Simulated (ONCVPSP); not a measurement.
# Pseudopotential generation for Hg: ONCV, PBEsol

Aim: build the potential from the settings below, then test how well it stands in for the atom: other configurations, scattering, ghost states and the plane-wave cutoff that it needs.

Method: ONCVPSP 4.0.1, PBEsol, scalar-relativistic.

### Step 1. The design

The settings as typed:

* element: mercury (Hg, Z = 80)
* type: optimised norm-conserving Vanderbilt (ONCV)
* frozen core: [Kr] 4d10
* valence charge: 34
* reference configuration: 4f14 5s2 5p6 5d10 6s2
* partial waves: 5s+6s: rc 1.75 bohr, ncon 4, nbas 8, qcut 6.2 1/bohr, 2 projectors; 5p: rc 1.00 bohr, ncon 4, nbas 9, qcut 8.9 1/bohr, 3 projectors, debl 1 Ha; 5d: rc 1.95 bohr, ncon 4, nbas 9, qcut 6.8 1/bohr, 1 projector; 4f: rc 0.65 bohr, ncon 4, nbas 9, qcut 21.4 1/bohr, 1 projector
* local potential: polynomial inside 0.45 bohr (lpopt 5, dvloc0 -1 Ha)
* core correction: not asked for

The outer shells as boxes (Hund's rule for the drawing; the calculation is spin-unpolarised):

```
[Kr] core
4d [↑↓][↑↓][↑↓][↑↓][↑↓]
4f [↑↓][↑↓][↑↓][↑↓][↑↓][↑↓][↑↓]
5s [↑↓]
5p [↑↓][↑↓][↑↓]
5d [↑↓][↑↓][↑↓][↑↓][↑↓]
6s [↑↓]
```

### Step 2. The generation run

The input, Hg.dat:

```
# ATOM AND REFERENCE CONFIGURATION
# atsym  z   nc   nv     iexc    psfile
  Hg 80.00    9    5  -116133      upf
#
#   n    l    f
    1    0    2.00
    2    0    2.00
    2    1    6.00
    3    0    2.00
    3    1    6.00
    3    2   10.00
    4    0    2.00
    4    1    6.00
    4    2   10.00
    4    3   14.00
    5    0    2.00
    5    1    6.00
    5    2   10.00
    6    0    2.00
#
# PSEUDOPOTENTIAL AND OPTIMIZATION
# lmax
    3
#
#   l,   rc,      ep,       ncon, nbas, qcut
    0    1.75    0.00    4    8    6.20
    1    1.00    0.00    4    9    8.90
    2    1.95    0.00    4    9    6.80
    3    0.65    0.00    4    9   21.40
#
# LOCAL POTENTIAL
# lloc, lpopt,  rc(5),   dvloc0
    4    5    0.45   -1.00
#
# VANDERBILT-KLEINMAN-BYLANDER PROJECTORs
# l, nproj, debl
    0    2    1.90
    1    3    1.00
    2    1    0.60
    3    1    3.00
#
# MODEL CORE CHARGE
# icmod, fcfact, rcfact
    0    0.00    0.00
#
# LOG DERIVATIVE ANALYSIS
# epsh1, epsh2, depsh
   -6.00    5.00    0.04
#
# OUTPUT GRID
# rlmax, drl
    6.00    0.01
#
# TEST CONFIGURATIONS
# ncnf
    4
# nvcnf
#   n    l    f
    5
    4    3   14.00
    5    0    2.00
    5    1    6.00
    5    2   10.00
    6    0    1.00
#
    5
    4    3   14.00
    5    0    2.00
    5    1    6.00
    5    2   10.00
    6    0    0.00
#
    5
    4    3   14.00
    5    0    2.00
    5    1    6.00
    5    2    9.00
    6    0    0.00
#
    6
    4    3   14.00
    5    0    2.00
    5    1    6.00
    5    2    9.00
    6    0    2.00
    6    1    1.00
#
```

Launch:

```console
oncvpsp.x < Hg.dat > Hg.out
```

The output, Hg.out (without the consistency checks and plot data):

```text
ONCVPSP  (Optimized Norm-Conservinng Vanderbilt PSeudopotential)
scalar-relativistic version 4.0.1

#   n    l    f        energy (Ha)
    1    0    2.00    -3.0560417E+03
    2    0    2.00    -5.4163491E+02
    2    1    6.00    -4.6704189E+02
    3    0    2.00    -1.2852441E+02
    3    1    6.00    -1.0697909E+02
    3    2   10.00    -8.4323937E+01
    4    0    2.00    -2.8245818E+01
    4    1    6.00    -2.1183094E+01
    4    2   10.00    -1.2810546E+01
    4    3   14.00    -3.5264086E+00
    5    0    2.00    -4.3455223E+00
    5    1    6.00    -2.4450492E+00
    5    2   10.00    -3.6307045E-01
    6    0    2.00    -2.5234442E-01

Reference configufation results
  iterations    27
  all-electron total energy (Ha)   -1.96173471D+04

Begin loop to  construct optimized pseudo wave functions
and semi-local pseudopoentials for all angular momenta

Calculating optimized projector #   1

 for l=   0

    Fraction of norm inside rc  0.990525
    Optimizing pswf for qcut=   6.21 a_B^-1,  ecut=  19.29 Ha
    Residual kinetic energy error=  1.64D-05 Ha

    Energy error per electron        Cutoff
         Ha          eV             Ha
         0.01000     0.27211        7.24
         0.00100     0.02721        9.28
         0.00010     0.00272       15.57
         0.00001     0.00027       27.33

Calculating optimized projector #   2

 for l=   0

    Fraction of norm inside rc  0.149268
    Optimizing pswf for qcut=   6.21 a_B^-1,  ecut=  19.29 Ha
    Residual kinetic energy error=  1.09D-04 Ha

    Energy error per electron        Cutoff
         Ha          eV             Ha
         0.01000     0.27211        6.24
         0.00100     0.02721       13.68
         0.00010     0.00272       20.01
         0.00001     0.00027       68.72

WARNING wellstate: negative energy specified for n= 6 l=  1
WARNING scattering state with energy  0.25000000
WARNING will be used for the first projector

   Wellstate for l =  1  n =  6
     eigenvalue =   0.2500
     asymptotic potential =   0.7500
     half-point radius =  3.4845

   Wellstate for l =  1  n =  7
     eigenvalue =   1.2500
     asymptotic potential =   1.7500
     half-point radius =  4.0031

Calculating optimized projector #   1

 for l=   1

    Fraction of norm inside rc  0.492197
    Optimizing pswf for qcut=   8.92 a_B^-1,  ecut=  39.77 Ha
    Residual kinetic energy error=  2.28D-03 Ha

    Energy error per electron        Cutoff
         Ha          eV             Ha
         0.01000     0.27211       33.33
         0.00100     0.02721       58.33
         0.00010     0.00272      232.59
         0.00001     0.00027      275.61

Calculating optimized projector #   2

 for l=   1

    Fraction of norm inside rc  0.048291
    Optimizing pswf for qcut=   8.92 a_B^-1,  ecut=  39.77 Ha
    Residual kinetic energy error=  5.40D-04 Ha

    Energy error per electron        Cutoff
         Ha          eV             Ha
         0.01000     0.27211       24.70
         0.00100     0.02721       36.54
         0.00010     0.00272      158.78
         0.00001     0.00027      340.67

Calculating optimized projector #   3

 for l=   1

    Fraction of norm inside rc  0.034357
    Optimizing pswf for qcut=   8.92 a_B^-1,  ecut=  39.77 Ha
    Residual kinetic energy error=  4.68D-04 Ha

    Energy error per electron        Cutoff
         Ha          eV             Ha
         0.01000     0.27211       24.13
         0.00100     0.02721       36.20
         0.00010     0.00272      104.63
         0.00001     0.00027      412.00

Calculating optimized projector #   1

 for l=   2

    Fraction of norm inside rc  0.801002
    Optimizing pswf for qcut=   6.80 a_B^-1,  ecut=  23.12 Ha
    Residual kinetic energy error=  2.65D-05 Ha

    Energy error per electron        Cutoff
         Ha          eV             Ha
         0.01000     0.27211       15.34
         0.00100     0.02721       18.65
         0.00010     0.00272       21.60
         0.00001     0.00027       37.90

Calculating optimized projector #   1

 for l=   3

    Fraction of norm inside rc  0.813193
    Optimizing pswf for qcut=  21.41 a_B^-1,  ecut= 229.24 Ha
    Residual kinetic energy error=  5.56D-03 Ha

    Energy error per electron        Cutoff
         Ha          eV             Ha
         0.01000     0.27211      219.77
         0.00100     0.02721      608.34
         0.00010     0.00272      855.42
         0.00001     0.00027     1285.78

Construct Vanderbilt / Kleinmman-Bylander projectors

B matrix Hermiticity error, ll=   0
   1   2    7.8680E-04

  Orthonormal projector coefficients  6.1629E+01  2.6768E+00

B matrix Hermiticity error, ll=   1
   1   2    4.9457E-04
   1   3   -6.0116E-04
   2   3    5.8461E-05

  Orthonormal projector coefficients -2.6202E+02  4.0468E+01  4.6526E+00

Pseudoatom total energy -615.903830

Diagnostic tests using Vanderbilt-Kleinman-Bylander pseudopotentials
  1 or more projectors used as specified by nproj input data

   l    rcore       rmatch      e in        delta e   norm test  slope test

   0   1.7532570   1.8064897  -4.3455223   0.0000025   1.0002641   1.0002282
   0   1.7532570   1.8064897  -0.2523444   0.0000012   1.0000624   1.0000557

   1   1.0051558   1.0356745  -2.4450492  -0.0000460   1.0002529   1.0003490
   1   1.0051558   1.0356745   0.2500000   0.0000417   1.0006588   1.0006588
   1   1.0051558   1.0356745   1.2500000   0.0000434   1.0007335   1.0007335

   2   1.9525818   2.0118664  -0.3630704  -0.0000023   0.9999974   1.0000061

   3   0.6533995   0.6732381  -3.5264086   0.0000277   1.0000100   1.0000306

 Testing for bound ghosts
   n   l    E NL Schr. Eq   E Basis Diag.   E Cutoff

       0                      -52.917771     86.59  WARNING - GHOST(-)
   1   0       -4.345520       -4.345455     86.59
   2   0       -0.252343       -0.232950     86.59

       1                      -30.237340    493.89  WARNING - GHOST(-)
       1                      -15.914892    493.89  WARNING - GHOST(-)
   2   1       -2.445095       -2.443164    493.89

       2                       -9.793422     90.54  WARNING - GHOST(-)
   3   2       -0.363073       -0.362733     90.54

   4   3       -3.526381       -3.524335    911.39

 Testing for highly-localized positive-energy ghosts
       l    <radius>/rc     E Basis Diag.   E Cutoff

       0        0.793742        0.518794     86.59  WARNING - GHOST(+)

       1        0.579825       49.149720    493.89  WARNING - GHOST(+)

Test configuration 0

   n   l     f        eae           eps        diff
   1   0  2.0000-3056.04166317
   2   0  2.0000 -541.63490655
   2   1  6.0000 -467.04189027
   3   0  2.0000 -128.52440989
   3   1  6.0000 -106.97909135
   3   2 10.0000  -84.32393655
   4   0  2.0000  -28.24581757
   4   1  6.0000  -21.18309422
   4   2 10.0000  -12.81054601
   4   3 14.0000   -3.52640865   -3.52638096    2.77D-05
   5   0  2.0000   -4.34552231   -4.34551986    2.45D-06
   5   1  6.0000   -2.44504919   -2.44509516   -4.60D-05
   5   2 10.0000   -0.36307045   -0.36307277   -2.33D-06
   6   0  2.0000   -0.25234442   -0.25234325    1.17D-06

    Total energies and differences
      AE_ref= -1.96173471D+04  AE_tst= -1.96173471D+04  dif=  0.00D+00
      PS_ref= -6.15903830D+02  PS_tst= -6.15903830D+02  dif=  3.64D-12
      PSP excitation error= -3.64D-12

Test configuration 1

   n   l     f        eae           eps        diff
   1   0  2.0000-3056.37616635
   2   0  2.0000 -541.96677191
   2   1  6.0000 -467.37380944
   3   0  2.0000 -128.85686325
   3   1  6.0000 -107.31155052
   3   2 10.0000  -84.65616115
   4   0  2.0000  -28.57868655
   4   1  6.0000  -21.51595574
   4   2 10.0000  -13.14332856
   4   3 14.0000   -3.85924601   -3.86553230   -6.29D-03
   5   0  2.0000   -4.67953742   -4.68176285   -2.23D-03
   5   1  6.0000   -2.78024740   -2.78056065   -3.13D-04
   5   2 10.0000   -0.69367950   -0.69365338    2.61D-05
   6   0  1.0000   -0.54249406   -0.54266138   -1.67D-04

    Total energies and differences
      AE_ref= -1.96173471D+04  AE_tst= -1.96169524D+04  dif=  3.95D-01
      PS_ref= -6.15903830D+02  PS_tst= -6.15508916D+02  dif=  3.95D-01
      PSP excitation error= -2.06D-04

Test configuration 2

   n   l     f        eae           eps        diff
   1   0  2.0000-3056.75105549
   2   0  2.0000 -542.33802137
   2   1  6.0000 -467.74514103
   3   0  2.0000 -129.22862762
   3   1  6.0000 -107.68332133
   3   2 10.0000  -85.02765379
   4   0  2.0000  -28.95079344
   4   1  6.0000  -21.88802706
   4   2 10.0000  -13.51526562
   4   3 14.0000   -4.23117108   -4.24739846   -1.62D-02
   5   0  2.0000   -5.05203915   -5.05820541   -6.17D-03
   5   1  6.0000   -3.15348775   -3.15457661   -1.09D-03
   5   2 10.0000   -1.05877537   -1.05896898   -1.94D-04

    Total energies and differences
      AE_ref= -1.96173471D+04  AE_tst= -1.96162540D+04  dif=  1.09D+00
      PS_ref= -6.15903830D+02  PS_tst= -6.14809853D+02  dif=  1.09D+00
      PSP excitation error= -8.50D-04

Test configuration 3

   n   l     f        eae           eps        diff
   1   0  2.0000-3057.31618340
   2   0  2.0000 -542.90493661
   2   1  6.0000 -468.31205657
   3   0  2.0000 -129.79308926
   3   1  6.0000 -108.24776697
   3   2 10.0000  -85.59257788
   4   0  2.0000  -29.51346815
   4   1  6.0000  -22.45053554
   4   2 10.0000  -14.07764835
   4   3 14.0000   -4.79281829   -4.80560864   -1.28D-02
   5   0  2.0000   -5.60405700   -5.61033709   -6.28D-03
   5   1  6.0000   -3.69598149   -3.69707447   -1.09D-03
   5   2  9.0000   -1.56206766   -1.56206240    5.26D-06

    Total energies and differences
      AE_ref= -1.96173471D+04  AE_tst= -1.96149473D+04  dif=  2.40D+00
      PS_ref= -6.15903830D+02  PS_tst= -6.13502794D+02  dif=  2.40D+00
      PSP excitation error= -1.30D-03

Test configuration 4

   n   l     f        eae           eps        diff
   1   0  2.0000-3056.24801396
   2   0  2.0000 -541.84528327
   2   1  6.0000 -467.25212481
   3   0  2.0000 -128.73331638
   3   1  6.0000 -107.18797423
   3   2 10.0000  -84.53329322
   4   0  2.0000  -28.45365252
   4   1  6.0000  -21.39086530
   4   2 10.0000  -13.01835129
   4   3 14.0000   -3.73379915   -3.72661356    7.19D-03
   5   0  2.0000   -4.54659420   -4.54438191    2.21D-03
   5   1  6.0000   -2.63867825   -2.63817536    5.03D-04
   5   2  9.0000   -0.52575552   -0.52543368    3.22D-04
   6   0  2.0000   -0.34246878   -0.34237573    9.31D-05
   6   1  1.0000   -0.08732054   -0.08733100   -1.05D-05

    Total energies and differences
      AE_ref= -1.96173471D+04  AE_tst= -1.96169644D+04  dif=  3.83D-01
      PS_ref= -6.15903830D+02  PS_tst= -6.15521263D+02  dif=  3.83D-01
      PSP excitation error=  1.32D-04
```

Run time: 4.4 s. Hardware: 1 thread, shared host.

The projector energies used in the p channel were -2.445, 0.250, 1.250 Ha; the program set a typed value aside.

All-electron and pseudo partial waves u(r) = r·R(r), from the program's wave files:

```csv
r (bohr),5d AE,5d PS
0.098,0.2941,0.0026
0.195,-0.0280,0.0194
0.292,-0.3922,0.0613
0.390,-0.4025,0.1346
0.488,-0.1775,0.2380
0.585,0.1148,0.3625
0.682,0.3856,0.4974
0.780,0.6008,0.6300
0.878,0.7513,0.7455
0.975,0.8431,0.8328
1.072,0.8893,0.8882
1.170,0.9015,0.9117
1.268,0.8891,0.9063
1.365,0.8606,0.8786
1.463,0.8213,0.8354
1.560,0.7765,0.7848
1.658,0.7284,0.7318
1.755,0.6799,0.6807
1.852,0.6320,0.6321
1.950,0.5853,0.5853
2.047,0.5411,0.5411
2.145,0.4989,0.4989
2.242,0.4597,0.4597
2.340,0.4228,0.4228
2.438,0.3884,0.3884
2.535,0.3570,0.3570
```

### Step 3. Transferability, from the output's test configurations

Energies count from the reference configuration 4f14 5s2 5p6 5d10 6s2; the error is all-electron less pseudo.

| valence configuration | charge | ΔE all-electron (eV) | error AE − PS (meV) |
| --- | --- | --- | --- |
| 4f14 5s2 5p6 5d10 6s1 | +1 | 10.741 | -5.6 |
| 4f14 5s2 5p6 5d10 6s0 | +2 | 29.746 | -23 |
| 4f14 5s2 5p6 5d9 6s0 | +3 | 65.300 | -35 |
| 4f14 5s2 5p6 5d9 6s2 6p1 | 0 | 10.414 | +3.6 |

### Step 4. Does it scatter like the atom?

Taken from the files of the generation run. The phase is arctan(r·R′/R) of the radial function R, unwrapped, with energies in Ha. A pole is an energy at which the radial function vanishes at the test radius. The pseudo phase is shifted by a multiple of π to meet the all-electron one at the reference energy. Levels narrower than the energy grid can be missing from the poles. The last column is the largest difference on the grid between −0.5 and +0.5 Ha.

```tsv
channel	radius (bohr)	reference (Ha)	poles AE	poles PS	window around the reference with phases within 0.05 rad (Ha)	largest difference near zero (rad)
s	1.77	-0.25	-4.23, 4.19	-4.23, 0.54, 4.39	below 0.4	0.081
p	1.02	-2.45	none	none	the whole range	0.000
d	1.98	-0.36	0.19	0.20	below 2.0	0.002
f	0.66	-3.53	0.65	0.85	the whole range	0.009
```

Phases (rad) along the scan:

```csv
E (Ha),s AE,s PS,p AE,p PS
-5.96,1.320,1.320,0.536,0.536
-5.40,1.276,1.275,0.312,0.312
-4.84,1.127,1.127,0.031,0.031
-4.28,-1.512,-1.512,-0.277,-0.277
-3.72,-1.758,-1.758,-0.560,-0.560
-3.16,-1.831,-1.831,-0.788,-0.788
-2.60,-1.896,-1.897,-0.958,-0.958
-2.04,-1.979,-1.980,-1.084,-1.084
-1.48,-2.109,-2.110,-1.179,-1.179
-0.92,-2.355,-2.357,-1.252,-1.252
-0.36,-2.891,-2.891,-1.310,-1.310
0.20,-3.687,-3.695,-1.356,-1.356
0.76,-4.167,-7.269,-1.395,-1.395
1.32,-4.388,-7.515,-1.428,-1.428
1.88,-4.507,-7.638,-1.456,-1.456
2.44,-4.581,-7.713,-1.480,-1.480
3.00,-4.634,-7.766,-1.502,-1.502
3.56,-4.674,-7.806,-1.522,-1.522
4.12,-4.708,-7.840,-1.540,-1.540
4.68,-4.740,-7.869,-1.558,-1.558
```

### Step 5. Plane-wave cutoff and ghosts

From the same output: the cutoffs (Ha) at which the residual kinetic energy of the hardest occupied pseudo-wave falls to 1 and 0.1 mHa per electron are 608 Ha and 855 Ha.

The program's own ghost test: GHOST(-) flagged for s at -1440.0 eV, p at -822.8 eV, p at -433.1 eV, d at -266.5 eV; GHOST(+) flagged for s at 14.1 eV, p at 1337.4 eV.

Cutoff (Ha) at which the first wave of each channel reaches a given error (Ha per electron):

```csv
error,s,p,d,f
1.0e-02,7.2,33.3,15.3,219.8
3.2e-03,8.3,38.4,17.1,289.1
1.0e-03,9.3,58.3,18.6,608.3
3.2e-04,11.2,119.8,20.1,796.9
1.0e-04,15.6,232.6,21.6,855.4
3.2e-05,17.8,258.5,23.5,1042.9
1.0e-05,27.3,275.6,37.9,1285.8
```

### Step 6. What came out

```
                                                quantity                                                                value
  cutoffs for 1 and 0.1 mHa per electron, occupied waves                                                    608 Ha and 855 Ha
                                            bound ghosts  s at -1439.97 eV, p at -822.80 eV, p at -433.07 eV, d at -266.49 eV
                                          GHOST(+) flags                                             s at 14 eV, p at 1337 eV
                            largest test error (AE − PS)                                    -35 meV, for 4f14 5s2 5p6 5d9 6s0
largest phase difference near zero energy, channels read                                                            0.081 rad
                 projector energies reset by the program                                           p: -2.445, 0.250, 1.250 Ha
```

In words: It has a bound ghost (s, p, d), a state that the atom doesn't have, and that rules the file out. The worst unpolarised test, 4f14 5s2 5p6 5d9 6s0, is off by 35 meV on 65.3 eV; by total energies transferability rates as fair. That test lies far up in energy; among those under 40 eV, nearer to bonding, the largest error is 23 meV. By its cutoff, 608 Ha for the looser tolerance, it is very hard. At the looser tolerance the 4f wave is the slowest; 5p needs 58 Ha. Of the channels read, s scatters worst near zero energy, by up to 0.08 rad. The pseudo curves have a pole with no partner nearby in the atom's: s at 0.54 Ha. At positive energy that is a spurious or a displaced resonance. The program also flags highly localised states, GHOST(+) (s, p).
